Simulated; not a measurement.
# Li2SnF4: one candidate of a structure search, part 3 of 3

The task: take a trial cell of Li2SnF4 to zero force and stress.

DFT PBE, scalar-relativistic, plane waves, PAW.

### 5 Variant: ecutwfc 500 eV, pseudopotentials.kind nc, pseudopotentials.accuracy standard, lower_state_search standard

input.yaml

```yaml
crystal:
  lattice:
    - [3.8928507946, 0.0, 0.0]
    - [-1.9464253973, 3.3713076813, 0.0]
    - [0.0, 0.0, 9.0524378807]
  atoms:
    - { symbol: Li, position: [0.3333333333, 0.6666666667, 0.489196387] }
    - { symbol: Li, position: [0.6666666667, 0.3333333333, 0.2799919229] }
    - { symbol: Sn, position: [0.3333333333, 0.6666666667, 0.9221240887] }
    - { symbol: F, position: [0.3333333333, 0.6666666667, 0.2460650463] }
    - { symbol: F, position: [0.3333333333, 0.6666666667, 0.7018559047] }
    - { symbol: F, position: [0.6666666667, 0.3333333333, 0.470439726] }
    - { symbol: F, position: [0.6666666667, 0.3333333333, 0.8903269243] }
basis:
  ecutwfc: "500 eV"
kpoints:
  mp_grid: { grid: [12, 12, 4] }
hamiltonian:
  xc: pbe
  pseudopotentials: { kind: nc, accuracy: standard }
scf:
  occupations: { method: gaussian, width: 0.02 }
  lower_state_search: standard
output:
  forces: true
  eigenvalues: true
  stress: true
```

Started as:

```
dft run input.yaml --threads 1 --pin off --max-ram 2560MiB --backend cpu --events-out ev --progress --plain --runs-dir out
```

The program printed, cut to the lines that bear on the results:

```text
Warning: basis.ecutwfc = 500 eV is below the records' recommended 1142.878222 eV, and the density's cutoff is lower with it unless basis.ecutrho_ratio is high enough to keep the records' density cutoff: compare with a run at a higher cutoff
Warning: RAYON_NUM_THREADS=1 ignored (pool sized by the plan → 1); use --threads N
[...]
Pseudopotentials: kind: nc
Pseudopotential: Li, nc, valence charge 3, recommended cutoff 1006.821291 eV (normal), Li.nc.paw (PseudoDojo's, or run here from an input of PseudoDojo's; its table is named by hamiltonian.pseudopotentials.accuracy)
[...]
  atom   1  Li     0.00000000    -0.00000000     0.10361780
  atom   2  Li     0.00000000     0.00000000    -0.20543187
  atom   3  Sn    -0.00000000     0.00000000     0.42928723
  atom   4  F      0.00000000     0.00000000    -0.03415250
  atom   5  F      0.00000000     0.00000000    -0.79126545
  atom   6  F      0.00000000    -0.00000000     0.26707532
  atom   7  F      0.00000000    -0.00000000     0.22991175
[...]
--- Stress (GPa, compression-positive) ---
       -0.200835       0.000000      -0.000000
        0.000000      -0.200835       0.000000
        0.000000       0.000000       2.069666
  P = ⅓ Tr σ = 0.5560 GPa (5.560 kbar)
--- Band table (eV; the first three rows and the last of 69) ---
[...]
```

Wall time 49 s (1 thread of Intel Xeon at 2.70GHz, shared host); peak memory 0.44 GiB.

| run | ending | energy change | pressure (GPa) | gap (eV) | force (eV/Å) | cycles | time |
| --- | --- | --- | --- | --- | --- | --- | --- |
| step 4 | converged | - | 0.0 | 2.34 | 0.01 | - | 4.2 min |
| variant | converged | not comparable | 0.6 | 2.40 | 0.79 | 11 | 49 s |

A change of potentials puts the total energy on another scale; the pressure goes from 0.0 to 0.6 GPa, the gap on the mesh goes from 2.34 to 2.40 eV and the largest force goes from 0.01 to 0.79 eV/Å. The cutoff and search for lower states changed too. The cutoff is under what these potentials recommend, as the log warns, so basis error is mixed in.

### 6 Results

This closing draws on all 3 parts. Changes of volume or cell count from the first structure of part 1.

| quantity | value |
| --- | --- |
| symmetry at the end (tolerance 0.02 Å) | space group P3m1 (No. 156) |
| conventional cell | a = 3.893 Å, b = 3.893 Å, c = 9.052 Å, α = 90.00°, β = 90.00°, γ = 120.00° |
| volume | 16.97 Å³/atom |
| energy over the elements (uncorrected; H, N, O, F and Cl as molecules), grey Sn | -2.39 eV/atom |
| gap on the mesh | 2.34 eV |

**Reading.** The space group P3m1 (No. 156) is kept, and the volume per atom grows by 31.9 % from the first guess. A negative formation energy is needed for stability but isn't enough; other structures and compounds were not set against it here. No finished test with a distortion of lower symmetry is shown, so the end may be a saddle point. 
